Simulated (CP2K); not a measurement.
**GeH2Cl (SMILES [Cl][GeH2]) at UPBE0/TZV2P-MOLOPT-PBE0-GTH (core potential)**

Aim: the vertical ionisation energy of GeH2Cl at UPBE0/TZV2P-MOLOPT-PBE0-GTH (core potential), from 2 runs. 

Program for the calculation: CP2K 2026.2.

1 further run of the same task is left out (set aside as unsound or not needed).

### 1 The structure to begin with

GeH2Cl has 4 atoms, charge 0, and is taken as a doublet. SMILES: `[Cl][GeH2]`. The coordinates come from a PBE0-D4/def2-TZVP relaxation.

Bond lengths: Cl1–Ge2 2.156 Å, Ge2–H3 1.546 Å, Ge2–H4 1.546 Å. Angles: Cl1–Ge2–H3 106.8°, Cl1–Ge2–H4 106.8°, H3–Ge2–H4 112.3°.

### 2 The energy at UPBE0/TZV2P-MOLOPT-PBE0-GTH (core potential)

The input, job.inp:

```
&global
  project_name job
  run_type ENERGY
  print_level MEDIUM
&end global

&force_eval
  method QUICKSTEP
  &dft
    basis_set_file_name BASIS_MOLOPT_UZH
    basis_set_file_name BASIS_ADMM_UZH
    potential_file_name POTENTIAL_UZH
    multiplicity 2
    uks T
    &qs
      method GPW
      eps_default 1.0E-10
    &end qs
    &mgrid
      cutoff 400
      rel_cutoff 50
      ngrids 4
    &end mgrid
    &poisson
      periodic NONE
      poisson_solver MULTIPOLE
    &end poisson
    &scf
      scf_guess ATOMIC
      eps_scf 1.0E-06
      max_scf 60
      added_mos 3
      &diagonalization
        algorithm STANDARD
      &end diagonalization
      &mixing
        method DIRECT_P_MIXING
        alpha 0.4
      &end mixing
    &end scf
    &xc
      &xc_functional
        &pbe
          scale_x 0.75
          scale_c 1.0
        &end pbe
      &end xc_functional
      &hf
        fraction 0.25
        &screening
          eps_schwarz 1.0E-09
        &end screening
        &memory
          max_memory 1050
        &end memory
      &end hf
    &end xc
    &auxiliary_density_matrix_method
      admm_type ADMMS
      exch_correction_func PBEX
    &end auxiliary_density_matrix_method
    &print
      &moments
        periodic F
        reference COM
        max_moment 1
      &end moments
      &mo ON
        energies T
        occupation_numbers T
        ndigits 6
        &each
          qs_scf 0
        &end each
        add_last NUMERIC
      &end mo
      &hirshfeld OFF
      &end hirshfeld
    &end print
  &end dft
  &subsys
    &cell
      abc 9.9 7.8 9.5
      periodic NONE
    &end cell
    &coord
      Cl     3.476850     4.278150     6.003850
      Ge     5.146450     3.521850     4.868750
      H      5.112450     4.232550     3.496150
      H      6.423150     3.859250     5.672650
    &end coord
    &kind Cl
      basis_set ORB TZV2P-MOLOPT-PBE0-GTH-q7
      basis_set AUX_FIT admm-tzp-q7
      potential GTH-PBE0-q7
    &end kind
    &kind Ge
      basis_set ORB TZV2P-MOLOPT-PBE0-GTH-q4
      basis_set AUX_FIT admm-tzp-q4
      potential GTH-PBE0-q4
    &end kind
    &kind H
      basis_set ORB TZV2P-MOLOPT-PBE0-GTH-q1
      basis_set AUX_FIT admm-tzp-q1
      potential GTH-PBE0-q1
    &end kind
  &end subsys
&end force_eval
```

Started as:

```bash
OMP_NUM_THREADS=1 cp2k.psmp job.inp > job.out
```

Output:

```text
CP2K| version string:                                       CP2K version 2026.2
[...]
 GLOBAL| Method name                                                        CP2K
[...]
 GLOBAL| Run type                                                         ENERGY
[...]
 DFT| Spin unrestricted (spin-polarized) Kohn-Sham calculation               UKS
 DFT| Multiplicity                                                             2
[...]
 DFT| Charge                                                                   0
[...]
 FUNCTIONAL| PBE:
 QS| Method:                                                                 GPW
[...]
 QS| Density cutoff [a.u.]:                                                200.0
[...]
 QS| Relative density cutoff [a.u.]:                                        25.0
[...]
                             - Atoms:                                          4
[...]
                             - Spherical basis functions:                     86
[...]
 Number of electrons:                                                          7
[...]
     1 P_Mix/Diag. 0.40E+00    5.0     0.32299325       -19.6695372686 -1.97E+01
[...]
    16 DIIS/Diag.  0.47E-06    4.3     0.00000085       -20.0652399000 -2.05E-12
  *** SCF run converged in    16 steps ***
[...]
  Overlap energy of the core charge distribution:               0.00000079106477
  Self energy of the core charge distribution:                -44.75696346413342
  Core Hamiltonian energy:                                     10.56980432002486
  Hartree energy:                                              18.85425387344120
  Exchange-correlation energy:                                 -3.65101447926016
  Hartree-Fock Exchange energy:                                -1.08132094114087
  Total energy:                                               -20.06523990000361
[...]
  Ideal and single determinant S**2 :                    0.750000       0.752500
[...]
                     Mulliken Population Analysis
 #  Atom  Element  Kind  Atomic population (alpha,beta) Net charge  Spin moment
       1     Cl       1         3.719603     3.640883    -0.360486     0.078721
       2     Ge       2         2.213048     1.436649     0.350304     0.776399
       3     H        3         0.533423     0.461057     0.005519     0.072366
       4     H        3         0.533926     0.461411     0.004663     0.072515
 # Total charge and spin        7.000000     6.000000    -0.000000     1.000000
[...]
  Dipole moment [Debye]
    X=  0.1500340E+01 Y= -0.6000348E+00 Z= -0.1021546E+01  Total=      1.9117056
 ENERGY| Total FORCE_EVAL ( QS ) energy [hartree]            -20.065239900003608
[...]
```

Wall time 72 s (1 thread of Arm Neoverse V1, shared host); peak memory 0.94 GiB.

### 3 The singlet cation, same level

The input, mol.inp:

```
&GLOBAL
 PROJECT_NAME mol
 RUN_TYPE ENERGY
 PRINT_LEVEL MEDIUM
&END

&FORCE_EVAL
 METHOD QS
 &DFT
  BASIS_SET_FILE_NAME BASIS_MOLOPT_UZH
  BASIS_SET_FILE_NAME BASIS_ADMM_UZH
  POTENTIAL_FILE_NAME POTENTIAL_UZH
  CHARGE 1
  MULTIPLICITY 1
  &QS
   METHOD GPW
   EPS_DEFAULT 1.0E-10
  &END
  &MGRID
   CUTOFF 400
   REL_CUTOFF 50
   NGRIDS 4
  &END
  # no periodic images
  &POISSON
   PERIODIC NONE
   POISSON_SOLVER MULTIPOLE
  &END
  &SCF
   SCF_GUESS ATOMIC
   EPS_SCF 1.0E-06
   MAX_SCF 30
   &OT ON
    MINIMIZER CG
    PRECONDITIONER FULL_ALL
   &END
   &OUTER_SCF
    EPS_SCF 1.0E-06
    MAX_SCF 10
   &END
  &END
  &XC
   &XC_FUNCTIONAL
    &PBE
     SCALE_X 0.75
     SCALE_C 1.0
    &END
   &END
   # exact exchange
   &HF
    FRACTION 0.25
    &SCREENING
     EPS_SCHWARZ 1.0E-09
     SCREEN_ON_INITIAL_P F
    &END
    &INTERACTION_POTENTIAL
     POTENTIAL_TYPE COULOMB
    &END
    &MEMORY
     MAX_MEMORY 1050
    &END
   &END
  &END
  &AUXILIARY_DENSITY_MATRIX_METHOD
   ADMM_TYPE ADMMS
   EXCH_CORRECTION_FUNC PBEX
  &END
  # extra output
  &PRINT
   &MOMENTS
    PERIODIC F
    REFERENCE COM
    MAX_MOMENT 1
   &END
   &MO_CUBES
    NLUMO 3
    NHOMO -1
    WRITE_CUBE F
   &END
   &HIRSHFELD OFF
   &END
  &END
 &END
 # structure
 &SUBSYS
  # box in angstrom
  &CELL
   ABC [angstrom] 9.9 7.8 9.5
   PERIODIC NONE
  &END
  &COORD
   Cl    -1.562900     0.305200     0.993500
   Ge     0.106700    -0.451100    -0.141600
   H      0.072700     0.259600    -1.514200
   H      1.383400    -0.113700     0.662300
  &END
  &TOPOLOGY
   &CENTER_COORDINATES
   &END
  &END
  &KIND Cl
   BASIS_SET ORB TZV2P-MOLOPT-PBE0-GTH-q7
   BASIS_SET AUX_FIT admm-tzp-q7
   POTENTIAL GTH-PBE0-q7
  &END
  &KIND Ge
   BASIS_SET ORB TZV2P-MOLOPT-PBE0-GTH-q4
   BASIS_SET AUX_FIT admm-tzp-q4
   POTENTIAL GTH-PBE0-q4
  &END
  &KIND H
   BASIS_SET ORB TZV2P-MOLOPT-PBE0-GTH-q1
   BASIS_SET AUX_FIT admm-tzp-q1
   POTENTIAL GTH-PBE0-q1
  &END
 &END
&END
```

Started as:

```bash
OMP_NUM_THREADS=1 cp2k.psmp mol.inp > mol.out
```

Output:

```text
CP2K| version string:                                       CP2K version 2026.2
[...]
 GLOBAL| Method name                                                        CP2K
[...]
 GLOBAL| Run type                                                         ENERGY
[...]
 DFT| Spin restricted Kohn-Sham (RKS) calculation                            RKS
 DFT| Multiplicity                                                             1
[...]
 DFT| Charge                                                                   1
[...]
 FUNCTIONAL| PBE:
 QS| Method:                                                                 GPW
[...]
 QS| Density cutoff [a.u.]:                                                200.0
[...]
 QS| Relative density cutoff [a.u.]:                                        25.0
[...]
                             - Atoms:                                          4
[...]
                             - Spherical basis functions:                     86
[...]
 Number of electrons:                                                         12
[...]
     1 OT CG       0.15E+00    2.3     0.11119760       -19.2728503356 -1.93E+01
[...]
    14 OT CG       0.14E+00    1.6     0.00000064       -19.7322523806 -1.55E-10
  *** SCF run converged in    14 steps ***
[...]
  Overlap energy of the core charge distribution:               0.00000079106477
  Self energy of the core charge distribution:                -44.75696346413342
  Core Hamiltonian energy:                                     10.20643290411741
  Hartree energy:                                              19.23475446656142
  Exchange-correlation energy:                                 -3.41298169896097
  Hartree-Fock Exchange energy:                                -1.00349537924564
  Total energy:                                               -19.73225238059642
[...]
                     Mulliken Population Analysis
 #  Atom  Element  Kind  Atomic population                           Net charge
       1     Cl       1          7.065885                             -0.065885
       2     Ge       2          3.155905                              0.844095
       3     H        3          0.889675                              0.110325
       4     H        3          0.888536                              0.111464
 # Total charge                             12.000000                  1.000000
[...]
  Dipole moment [Debye]
    X=  0.2447038E+01 Y= -0.1340755E+01 Z= -0.1711911E+01  Total=      3.2735699
[...]
 WARNING : did not converge in ot_eigensolver
 number of iterations          299  exceeded maximum
 current gradient / target gradient   1.1410383834143016E-003  /    1.0000000000000001E-005
[...]
 HOMO - LUMO gap [eV] :    3.926163
 ENERGY| Total FORCE_EVAL ( QS ) energy [hartree]            -19.732252380596421
[...]
```

Wall time 40 s (1 thread of Arm Neoverse V1, shared host); peak memory 0.72 GiB.

### 4 What came out

Level: UPBE0/TZV2P-MOLOPT-PBE0-GTH (core potential).

| quantity | value |
| --- | --- |
| doublet GeH2Cl: total energy | -20.06524 Eh |
| doublet GeH2Cl: dipole moment | 1.91 D |
| doublet GeH2Cl: HOMO energy (highest over α and β) | -6.68 eV |
| doublet GeH2Cl: LUMO energy (lowest over α and β) | -3.10 eV |
| doublet GeH2Cl: ⟨S²⟩ | 0.752 |
| singlet cation: total energy | -19.73225 Eh |
| singlet cation: HOMO energy | -15.20 eV |
| singlet cation: LUMO energy | -11.27 eV |
| singlet cation: HOMO–LUMO gap | 3.93 eV |
| vertical ionisation energy (to the singlet cation) | 9.061 eV |

In words: The vertical ionisation energy comes to 9.06 eV (874 kJ/mol).
